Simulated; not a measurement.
# VCu3O4: one candidate structure, part 2 of 3

Where does VCu3O4 go from the start given, Tl3VS4 type (I-43m, No. 217)?

DFT PBE, scalar-relativistic, plane waves, PAW. Earlier steps stand in the parts before.

### Step 3. Rough relaxation on the coarse mesh

File input.yaml:

```yaml
crystal:
  lattice:
    - [-2.9553868187, 2.9553868187, 2.9553868187]
    - [2.9553868187, -2.9553868187, 2.9553868187]
    - [2.9553868187, 2.9553868187, -2.9553868187]
  atoms:
    - { symbol: V, position: [0.0, 0.0, 0.0] }
    - { symbol: Cu, position: [0.0, 0.5, 0.5] }
    - { symbol: Cu, position: [0.5, 0.0, 0.5] }
    - { symbol: Cu, position: [0.5, 0.5, 0.0] }
    - { symbol: O, position: [0.334, 0.334, 0.334] }
    - { symbol: O, position: [0.666, 0.0, 0.0] }
    - { symbol: O, position: [0.0, 0.0, 0.666] }
    - { symbol: O, position: [0.0, 0.666, 0.0] }
basis:
  ecutwfc: 420
kpoints:
  mp_grid: { grid: [4, 4, 4] }
hamiltonian:
  xc: pbe
scf:
  occupations: { method: gaussian, width: 0.1 }
  lower_state_search: "off"
output:
  forces: true
  stress: true
  eigenvalues: true
relax:
  adjacent_minimum: "off"
  f_tol: 0.04
  max_steps: 70
  cell: { stress_tol: 0.4 }
```

Run with:

```
$ dft run input.yaml --threads 1 --pin off --max-ram 2560MiB --backend cpu --events-out ev --progress --plain --runs-dir out
```

What it wrote:

```text
Warning: RAYON_NUM_THREADS=1 ignored (pool sized by the plan → 1); use --threads N
Engine: dft, aarch64-unknown-linux-gnu
Pseudopotentials: kind: paw
Pseudopotential: V, paw, valence charge 13, recommended cutoff 420 eV (normal), V.paw
Pseudopotential: Cu, paw, valence charge 19, recommended cutoff 420 eV (normal), Cu.paw
Pseudopotential: O, paw, valence charge 6, recommended cutoff 420 eV (normal), O.paw
Functional definition: PBE
  parameter kappa = 0.804
  parameter beta = 0.06672455060314922
  exchange = pbe_x(kappa = kappa, mu = beta*pi^2/3)
  correlation = pbe_c(beta = beta)
Crystal: 8 atoms, lattice volume = 103.253 Å³
Basis set: ecut = 420 eV, 1985 PW (Γ), exchange–correlation on 72×72×72 points (8 copies of the dense FFT grid, shifted against one another)
Bands: 57, of which v1, the nominal top of the filled ones, is band 47 counted from 1 (46 counted from 0)
Symmetry: 24 space group operations
Space group: I-43m (ITA 217), of the structure as read, at distance tolerance 4.7e-5 Å
k-points: 8 of 64 (time reversal used)
Non-local potential: V, projectors of the file, l = 0: 3, l = 1: 2, l = 2: 3, l = 3: 1
Non-local potential: Cu, projectors of the file, l = 0: 3, l = 1: 2, l = 2: 3, l = 3: 1
Non-local potential: O, projectors of the file, l = 0: 2, l = 1: 2, l = 2: 1
PAW form: soft (Blöchl's): semilocal exchange-correlation on the pseudo side does not see the compensation charge
PAW one-centre angular grid: V, 590 points (default); XC on 64 Gauss nodes
PAW one-centre angular grid: Cu, 590 points (default); XC on 64 Gauss nodes
PAW one-centre angular grid: O, 110 points (default); XC on 64 Gauss nodes
Initial density: superposition of atomic densities (neutral atoms: chi_scale 0, normalization atom), corrected by the library's trained network
Initial wavefunctions: pseudopotential atomic-orbital guess
Functional: x = pbe(κ = 0.804, μ = 0.2195149727645171), c = pbe(β = 0.06672455060314922)
SCF iter   1: F=—  HF=-25054.442863 eV  |F-HF|=—  |Δ(HF+E_count)|=         —  Δρ=1.06e-2  dr2=1.49e-1  ethr=1.77e-3  ⟨swp⟩=5.4  Hψ=1515  notcnv=0  defer=3
preconditioner: auto → Resta (q_TF=auto, 2.686 Å⁻¹)  ε∞=13.6  [insulator: Δε(μ)=0.614 eV  Ē_g=8.118 eV  σ=0.100 eV  W_gap=0.94  n_scr=42 (ndim 8)  ℏωp=28.8 eV  f_vac=0.007  D(μ)=1.07/eV (n_scr^D=0)  ε∞_Penn≈13.6]
SCF iter   2: F=—  HF=-25054.428784 eV  |F-HF|=—  |Δ(HF+E_count)|=   1.41e-2  Δρ=4.82e-3  dr2=4.51e-2  ethr=1.59e-4  ⟨swp⟩=2.0  Hψ=544  notcnv=0  defer=3
SCF iter   3: F=—  HF=-25054.422712 eV  |F-HF|=—  |Δ(HF+E_count)|=   6.07e-3  Δρ=2.76e-3  dr2=9.77e-3  ethr=4.80e-5  ⟨swp⟩=2.0  Hψ=645  notcnv=0  defer=3
SCF iter   4: F=—  HF=-25054.421049 eV  |F-HF|=—  |Δ(HF+E_count)|=   1.66e-3  Δρ=7.90e-4  dr2=6.66e-4  ethr=1.04e-5  ⟨swp⟩=2.0  Hψ=561  notcnv=0  defer=3
SCF iter   5: F=—  HF=-25054.420995 eV  |F-HF|=—  |Δ(HF+E_count)|=   5.37e-5  Δρ=2.01e-4  dr2=3.62e-5  ethr=7.09e-7  ⟨swp⟩=2.0  Hψ=715  notcnv=0  defer=3
SCF iter   6: F=—  HF=-25054.421001 eV  |F-HF|=—  |Δ(HF+E_count)|=   5.38e-6  Δρ=6.07e-5  dr2=4.95e-6  ethr=3.85e-8  ⟨swp⟩=3.0  Hψ=822  notcnv=0  defer=3
SCF iter   7: F=—  HF=-25054.421003 eV  |F-HF|=—  |Δ(HF+E_count)|=   2.71e-6  Δρ=2.65e-5  dr2=6.92e-7  ethr=5.27e-9  ⟨swp⟩=2.0  Hψ=793  notcnv=0  defer=3
SCF iter   8: F=-25054.421004 eV  HF=-25054.421004 eV  |F-HF|=1.57e-8  |Δ(HF+E_count)|=   2.09e-7  Δρ=6.23e-6  dr2=4.72e-8  ethr=1.06e-10  ⟨swp⟩=7.9  Hψ=1710  notcnv=0
SCF 1 converged in 8 iterations: F = -25054.421004 eV  dr2 = 4.72e-8
relax step   1: F+E_penalty+E_count = -25054.42100370 eV  Δ(F+E_penalty+E_count) = +0.000e0 eV  max|allowed force component| = 8.909e-1 eV/Å  Δτ_max = 0.0000 Å  P = -4.229 GPa  Ω = 103.253 Å³  (8 SCF iters, dr2 threshold 1.00e-7 eV, accepted)
Crystal: 8 atoms, lattice volume = 89.515 Å³
Basis set: ecut = 420 eV, 1745 PW (Γ), exchange–correlation on 72×72×72 points (8 copies of the dense FFT grid, shifted against one another)
Initial density: handed on by an earlier stage of this run
Initial wavefunctions: those handed on with the density
iter 1 solved again at ethr=6.76e-5 eV; its pass at ethr=3.10e-3 eV (dr2=6.36e-2 eV) is discarded
SCF iter   1: F=—  HF=-25055.144890 eV  |F-HF|=—  |Δ(HF+E_count)|=         —  Δρ=1.30e-2  dr2=6.42e-2  ethr=6.76e-5  ⟨swp⟩=1.2  Hψ=1887  notcnv=0
preconditioner: auto → Resta (q_TF=auto, 2.751 Å⁻¹)  ε∞=14.4  [insulator: Δε(μ)=0.779 eV  Ē_g=8.453 eV  σ=0.100 eV  W_gap=0.91  n_scr=42 (ndim 8)  ℏωp=30.9 eV  f_vac=0.000  D(μ)=1.05/eV (n_scr^D=0)  ε∞_Penn≈14.4]
SCF iter   2: F=—  HF=-25055.132999 eV  |F-HF|=—  |Δ(HF+E_count)|=   1.19e-2  Δρ=6.42e-3  dr2=1.65e-2  ethr=6.76e-5  ⟨swp⟩=1.0  Hψ=456  notcnv=0
SCF iter   3: F=—  HF=-25055.130540 eV  |F-HF|=—  |Δ(HF+E_count)|=   2.46e-3  Δρ=8.88e-4  dr2=4.14e-4  ethr=1.76e-5  ⟨swp⟩=2.0  Hψ=588  notcnv=0
SCF iter   4: F=—  HF=-25055.130696 eV  |F-HF|=—  |Δ(HF+E_count)|=   1.56e-4  Δρ=5.66e-4  dr2=2.33e-4  ethr=4.40e-7  ⟨swp⟩=2.4  Hψ=746  notcnv=0
SCF iter   5: F=—  HF=-25055.130661 eV  |F-HF|=—  |Δ(HF+E_count)|=   3.47e-5  Δρ=1.60e-4  dr2=2.59e-5  ethr=2.48e-7  ⟨swp⟩=2.0  Hψ=576  notcnv=0
SCF iter   6: F=—  HF=-25055.130671 eV  |F-HF|=—  |Δ(HF+E_count)|=   9.62e-6  Δρ=3.37e-5  dr2=1.39e-6  ethr=2.76e-8  ⟨swp⟩=2.6  Hψ=722  notcnv=0
SCF iter   7: F=-25055.130671 eV  HF=-25055.130671 eV  |F-HF|=1.88e-8  |Δ(HF+E_count)|=   3.36e-7  Δρ=9.75e-6  dr2=7.67e-8  ethr=8.51e-10  ⟨swp⟩=5.2  Hψ=1675  notcnv=0
SCF 2 converged in 7 iterations: F = -25055.130671 eV  dr2 = 7.67e-8
relax step   2: F+E_penalty+E_count = -25055.13067093 eV  Δ(F+E_penalty+E_count) = -7.097e-1 eV  max|allowed force component| = 5.435e-1 eV/Å  Δτ_max = 0.1018 Å  P = +1.122 GPa  Ω = 89.515 Å³  energy of the carried Pulay correction = +4.737e-2 eV  (7 SCF iters, dr2 threshold 8.00e-7 eV, accepted)
Crystal: 8 atoms, lattice volume = 90.232 Å³
iter 1 solved again at ethr=3.67e-5 eV; its pass at ethr=3.10e-3 eV (dr2=3.45e-2 eV) is discarded
SCF iter   1: F=—  HF=-25055.135477 eV  |F-HF|=—  |Δ(HF+E_count)|=         —  Δρ=8.58e-3  dr2=3.55e-2  ethr=3.67e-5  ⟨swp⟩=1.0  Hψ=1673  notcnv=0
preconditioner: auto → Resta (q_TF=auto, 2.747 Å⁻¹)  ε∞=15.1  [insulator: Δε(μ)=0.792 eV  Ē_g=8.196 eV  σ=0.100 eV  W_gap=0.95  n_scr=42 (ndim 8)  ℏωp=30.8 eV  f_vac=0.000  D(μ)=1.10/eV (n_scr^D=0)  ε∞_Penn≈15.1]
SCF iter   2: F=—  HF=-25055.129727 eV  |F-HF|=—  |Δ(HF+E_count)|=   5.75e-3  Δρ=3.49e-3  dr2=5.68e-3  ethr=3.67e-5  ⟨swp⟩=2.1  Hψ=710  notcnv=0
SCF iter   3: F=—  HF=-25055.129439 eV  |F-HF|=—  |Δ(HF+E_count)|=   2.88e-4  Δρ=1.19e-3  dr2=8.93e-4  ethr=6.04e-6  ⟨swp⟩=2.0  Hψ=691  notcnv=0
SCF iter   4: F=—  HF=-25055.129359 eV  |F-HF|=—  |Δ(HF+E_count)|=   7.94e-5  Δρ=4.71e-4  dr2=1.75e-4  ethr=9.50e-7  ⟨swp⟩=2.0  Hψ=576  notcnv=0
SCF iter   5: F=—  HF=-25055.129360 eV  |F-HF|=—  |Δ(HF+E_count)|=   5.27e-7  Δρ=1.19e-4  dr2=1.11e-5  ethr=1.86e-7  ⟨swp⟩=3.0  Hψ=715  notcnv=0
SCF iter   6: F=-25055.129364 eV  HF=-25055.129364 eV  |F-HF|=3.49e-7  |Δ(HF+E_count)|=   4.24e-6  Δρ=2.65e-5  dr2=6.49e-7  ethr=8.51e-10  ⟨swp⟩=3.4  Hψ=1792  notcnv=0
SCF 3 converged in 6 iterations: F = -25055.129364 eV  dr2 = 6.49e-7
relax step   3: F+E_penalty+E_count = -25055.12936449 eV  Δ(F+E_penalty+E_count) = +1.306e-3 eV  max|allowed force component| = 4.111e-1 eV/Å  Δτ_max = 0.0566 Å  P = -6.579 GPa  Ω = 90.232 Å³  energy of the carried Pulay correction = +4.473e-2 eV  (6 SCF iters, dr2 threshold 8.00e-7 eV, accepted)
[... 11 lines left out ...]
relax step   4: F+E_penalty+E_count = -25055.23158698 eV  Δ(F+E_penalty+E_count) = -1.022e-1 eV  max|allowed force component| = 3.216e-2 eV/Å  Δτ_max = 0.0120 Å  P = +0.908 GPa  Ω = 84.940 Å³  energy of the carried Pulay correction = +6.469e-2 eV  (6 SCF iters, dr2 threshold 8.00e-7 eV, accepted)
[... 12 lines left out ...]
relax step   5: F+E_penalty+E_count = -25055.23106202 eV  Δ(F+E_penalty+E_count) = +5.250e-4 eV  max|allowed force component| = 1.612e-4 eV/Å  Δτ_max = 0.0120 Å  P = -0.099 GPa  Ω = 86.230 Å³  energy of the carried Pulay correction = +5.972e-2 eV  (6 SCF iters, dr2 threshold 8.00e-7 eV, accepted)
[... 10 lines left out ...]
relax step   6: F+E_penalty+E_count = -25055.20151260 eV  Δ(F+E_penalty+E_count) = +2.955e-2 eV  max|allowed force component| = 2.648e-4 eV/Å  Δτ_max = 0.0000 Å  P = -0.593 GPa  Ω = 86.230 Å³  stress off target by 5.93e-1 GPa  SCF on the basis re-selected at this cell (its energy is not comparable with the rows above)  (6 SCF iters)
[... 13 lines left out ...]
relax step   7: F+E_penalty+E_count = -25055.20502003 eV  Δ(F+E_penalty+E_count) = -3.507e-3 eV  max|allowed force component| = 4.355e-4 eV/Å  Δτ_max = 0.0046 Å  P = +0.017 GPa  Ω = 85.619 Å³  energy of the carried Pulay correction = +2.401e-3 eV  (6 SCF iters, dr2 threshold 8.00e-7 eV, accepted)
iter 1 solved again at ethr=1.17e-7 eV; its pass at ethr=3.10e-3 eV (dr2=1.10e-4 eV) is discarded
SCF iter   1: F=—  HF=-25055.202170 eV  |F-HF|=—  |Δ(HF+E_count)|=         —  Δρ=7.09e-5  dr2=6.78e-7  ethr=1.17e-7  ⟨swp⟩=3.0  Hψ=2576  notcnv=0
preconditioner: auto → Resta (q_TF=auto, 2.771 Å⁻¹)  ε∞=14.7  [insulator: Δε(μ)=0.836 eV  Ē_g=8.534 eV  σ=0.100 eV  W_gap=0.67  n_scr=18 (ndim 8)  ℏωp=31.6 eV  f_vac=0.000  D(μ)=0.93/eV (n_scr^D=0)  ε∞_Penn≈14.7]
SCF iter   2: F=—  HF=-25055.202186 eV  |F-HF|=—  |Δ(HF+E_count)|=   1.60e-5  Δρ=3.85e-5  dr2=3.12e-7  ethr=7.21e-10  ⟨swp⟩=2.0  Hψ=721  notcnv=0
SCF iter   3: F=—  HF=-25055.202186 eV  |F-HF|=—  |Δ(HF+E_count)|=   2.52e-7  Δρ=9.48e-6  dr2=1.60e-8  ethr=3.32e-10  ⟨swp⟩=2.0  Hψ=616  notcnv=0
iter 4 did not close the SCF: its close was put off for the readings that it lacked (scf_convergence_deferred on its scf_iter line)
SCF iter   4: F=-25055.202186 eV  HF=-25055.202186 eV  |F-HF|=7.67e-9  |Δ(HF+E_count)|=   1.06e-8  Δρ=2.89e-6  dr2=5.07e-9  ethr=1.70e-11  ⟨swp⟩=2.0  Hψ=833  notcnv=0
iter 5 did not close the SCF: its close was put off for the readings that it lacked (scf_convergence_deferred on its scf_iter line)
SCF iter   5: F=-25055.202186 eV  HF=-25055.202186 eV  |F-HF|=2.22e-10  |Δ(HF+E_count)|=  5.09e-11  Δρ=6.28e-7  dr2=2.14e-10  ethr=5.39e-12  ⟨swp⟩=2.0  Hψ=575  notcnv=0
SCF iter   6: F=-25055.202186 eV  HF=-25055.202186 eV  |F-HF|=7.28e-12  |Δ(HF+E_count)|=  1.31e-10  Δρ=1.73e-7  dr2=1.44e-11  ethr=1.00e-12  ⟨swp⟩=1.6  Hψ=1335  notcnv=0
SCF 8 converged in 6 iterations: F = -25055.202186 eV  dr2 = 1.44e-11
relax step   8: F+E_penalty+E_count = -25055.20218621 eV  Δ(F+E_penalty+E_count) = +2.834e-3 eV  max|allowed force component| = 3.494e-4 eV/Å  Δτ_max = 0.0000 Å  P = -0.011 GPa  Ω = 85.619 Å³  stress off target by 1.08e-2 GPa  SCF on the basis re-selected at this cell (its energy is not comparable with the rows above)  (6 SCF iters)
basis re-selected at this cell: Δ(F+E_penalty+E_count) = +2.834e-3 eV, ΔP = -0.028 GPa vs the last step (what re-selecting the basis moved, of the pressure what is left beyond the Pulay correction that the steps carried, after the strain that the cell walked since its last selection, with what the two solves' SCF thresholds leave and, on support functions, any second-order correction that the steps lacked; it is no measure of the basis error at this ecutwfc). This SCF's stress stands 1.08e-2 GPa from its target on what of the cell is left free (relax.cell.stress_tol is 4.00e-1 GPa) and its largest allowed force component is 3.49e-4 eV/Å (relax.f_tol is 4.00e-2 eV/Å): within both
SCF converged after 6 iterations
Free energy (F): -25055.202186 eV
Harris-Foulkes:  -25055.202186 eV  (|F-HF|=7.28e-12)
Internal energy: -25055.197558 eV  (E = F + TS)
E sigma→0 (E₀):  -25055.199872 eV
Entropy (-TS):   -0.004628 eV (-0.578 meV/atom)
Fermi energy:    11.641895 eV
--- Per-component energies (eV) ---
  E_band       = -1464.440725
  E_kinetic    = 1931.060968
  E_local      = -16157.768627  (includes V_loc(G=0)·N_el)
  E_nonlocal   = 1367.569450
  E_hartree    = 7023.721774
  E_xc         = -684.580033
  E_vxc        = -875.697302  (∫ρ·V_xc dr)
  E_paw        = -6776.539942  (= ΣΔE_a)
  E_vpaw       = -1777.059384  (= ΣTr[D̂ρ^β])
  E_aug_tail   = 0.010850  (compensation charges beyond the density's cutoff)
  E_ewald      = -11758.671998
  E_smearing   = -0.004628  (= −TS)
  E_closure    = -0.000000  (closes the sum)
  Σ components = -25055.202186   (vs F -25055.202186, Δ=0.00e0)
--- Forces (eV/Å), atoms counted from 1 ---
  atom   1  V      0.00000000     0.00000000    -0.00000000
  atom   2  Cu     0.00000000    -0.00000000     0.00000000
  atom   3  Cu    -0.00000000     0.00000000    -0.00000000
  atom   4  Cu    -0.00000000     0.00000000    -0.00000000
  atom   5  O      0.00034943     0.00034943     0.00034943
  atom   6  O      0.00034943    -0.00034943    -0.00034943
  atom   7  O     -0.00034943    -0.00034943     0.00034943
  atom   8  O     -0.00034943     0.00034943    -0.00034943
  max |Σ_I F_I| component: 4.80e-17 eV/Å
--- Stress (GPa, compression-positive) ---
       -0.010808      -0.000000       0.000000
        0.000000      -0.010808       0.000000
        0.000000       0.000000      -0.010808
  P = ⅓ Tr σ = -0.0108 GPa (-0.108 kbar)
--- Band table (eV; the first three rows and the last of 8) ---
  k-point 0: bands = ["-99.3189", "-99.3168", "-99.3168", "-56.7565", "-56.7565", "-56.7565", "-56.7368", "-56.7368", "-56.7368", "-56.7346", "-56.7346", "-56.7346", "-53.9630", "-27.9097", "-27.9097", "-27.9097", "-7.7058", "-6.5759", "-6.5759", "-6.5759", "6.3846", "6.3846", "6.4639", "6.4639", "6.4639", "6.9788", "7.0035", "7.0035", "7.0035", "7.3230", "7.3230", "7.3230", "9.6170", "9.6170", "10.5264", "10.5264", "10.5264", "10.6234", "10.6234", "10.6234", "10.6299", "10.9722", "10.9722", "10.9722", "11.1902", "11.1902", "11.2235", "11.6105", "13.2378", "13.2378", "14.0062", "14.0062", "14.0062", "17.2030", "17.2030", "19.3322", "19.3322"]
  k-point 1: bands = ["-99.3185", "-99.3169", "-99.3167", "-56.7565", "-56.7534", "-56.7534", "-56.7389", "-56.7388", "-56.7365", "-56.7357", "-56.7355", "-56.7348", "-53.9629", "-27.9108", "-27.9101", "-27.9099", "-7.5168", "-6.6654", "-6.6067", "-6.5861", "5.5587", "5.7324", "6.0712", "6.1734", "6.3039", "6.9751", "7.0932", "7.2092", "7.4493", "7.4614", "7.6839", "7.8398", "9.7555", "9.8509", "10.3384", "10.4504", "10.4700", "10.5519", "10.6542", "10.6656", "10.7466", "10.8689", "10.8776", "10.9589", "11.1894", "11.2764", "11.3588", "12.4461", "13.1766", "13.1981", "13.9889", "14.2923", "14.7454", "16.4979", "16.8675", "18.7667", "20.0532"]
  k-point 2: bands = ["-99.3181", "-99.3174", "-99.3167", "-56.7565", "-56.7461", "-56.7460", "-56.7460", "-56.7460", "-56.7360", "-56.7359", "-56.7357", "-56.7354", "-53.9628", "-27.9120", "-27.9105", "-27.9101", "-7.2134", "-6.8769", "-6.6307", "-6.5962", "5.0601", "5.3395", "5.8772", "5.9383", "6.1718", "7.0800", "7.1067", "7.4665", "7.4692", "7.4935", "7.8657", "8.0899", "9.8273", "10.2768", "10.3048", "10.3705", "10.3787", "10.5404", "10.6011", "10.6141", "10.6327", "10.7961", "10.8524", "10.8643", "11.3092", "11.4721", "11.4727", "12.9115", "13.1501", "13.9763", "14.3499", "14.4174", "15.0667", "15.5557", "16.4010", "18.5532", "20.3367"]
  k-point 7: bands = ["-99.3181", "-99.3181", "-99.3161", "-56.7566", "-56.7566", "-56.7566", "-56.7358", "-56.7358", "-56.7358", "-56.7354", "-56.7354", "-56.7354", "-53.9630", "-27.9113", "-27.9113", "-27.9113", "-6.8067", "-6.8067", "-6.8067", "-6.7271", "4.3326", "4.3326", "5.5361", "5.5361", "5.5361", "6.1857", "7.8450", "7.8450", "7.8450", "8.4284", "8.4284", "8.4284", "9.5193", "9.5193", "9.7172", "10.7849", "10.7849", "10.7849", "10.9389", "11.1141", "11.1141", "11.1141", "11.2564", "11.2564", "11.2814", "11.2814", "11.2814", "12.8439", "12.8439", "14.9985", "14.9985", "14.9985", "16.9510", "16.9510", "16.9550", "16.9550", "16.9550"]
--- Relaxed structure (6 steps of the walk, 6 accepted, 2 SCFs on fresh bases) ---
  F+E_penalty+E_count = -25055.20218621 eV   max|allowed force component| = 3.494e-4 eV/Å   (the final SCF, on the basis selected at the relaxed cell)
  cell:  # Å, volume = 85.6187 Å³
    - [-2.776533314179729, 2.776533314179729, 2.776533314179729]
    - [2.776533314179729, -2.776533314179729, 2.776533314179729]
    - [2.776533314179729, 2.776533314179729, -2.776533314179729]
  atoms:
    - { symbol: V, position: [2.3845657281017875e-19, -5.1359877220654035e-19, -5.319415854996305e-19] }
    - { symbol: Cu, position: [2.384565728101784e-19, 0.5, 0.5] }
    - { symbol: Cu, position: [0.5, -5.135987722065383e-19, 0.5] }
    - { symbol: Cu, position: [0.5, 0.5, -5.319415854996299e-19] }
    - { symbol: O, position: [0.3658315566703774, 0.3658315566703774, 0.3658315566703774] }
    - { symbol: O, position: [0.6341684433296226, 0.0, 0.0] }
    - { symbol: O, position: [0.0, 0.0, 0.6341684433296226] }
    - { symbol: O, position: [0.0, 0.6341684433296226, 0.0] }
```

Run time: 40 s. Hardware: 1 thread of Arm Neoverse V1, shared host; peak memory 0.36 GiB.

The steps of the relaxation:

| step | energy from step 1 (eV/cell) | largest force component (eV/Å) | pressure (GPa) | volume (Å³) |
| --- | --- | --- | --- | --- |
| 1 | 0.0000 | 0.8909 | -4.23 | 103.25 |
| 2 | -0.7097 | 0.5435 | 1.12 | 89.51 |
| 3 | -0.7084 | 0.4111 | -6.58 | 90.23 |
| 4 | -0.8106 | 0.0322 | 0.91 | 84.94 |
| 5 | -0.8101 | 0.0002 | -0.10 | 86.23 |
| 6 | -0.7805 | 0.0003 | -0.59 | 86.23 |
| 7 | -0.7840 | 0.0004 | 0.02 | 85.62 |
| 8 | -0.7812 | 0.0003 | -0.01 | 85.62 |

Step 1 is the start. Steps 6, 8 each repeat the geometry before them on a plane-wave basis chosen anew, so the energy can jump there without any move.

Lengths and angles in the start's conventional setting:

|  | before | after | change |
| --- | --- | --- | --- |
| a (Å) | 5.911 | 5.553 | -6.1 % |
| b (Å) | 5.911 | 5.553 | -6.1 % |
| c (Å) | 5.911 | 5.553 | -6.1 % |
| volume (Å³/atom) | 12.91 | 10.70 | -17.1 % |
| shortest distance (Å) | 1.710 | 1.759 | +2.9 % |
| space group (0.01 Å) | I-43m | I-43m | same |

Forces and stress were held to the start's 24 operations: a distortion of lower symmetry was not tested.

[end of part 2 of 3]
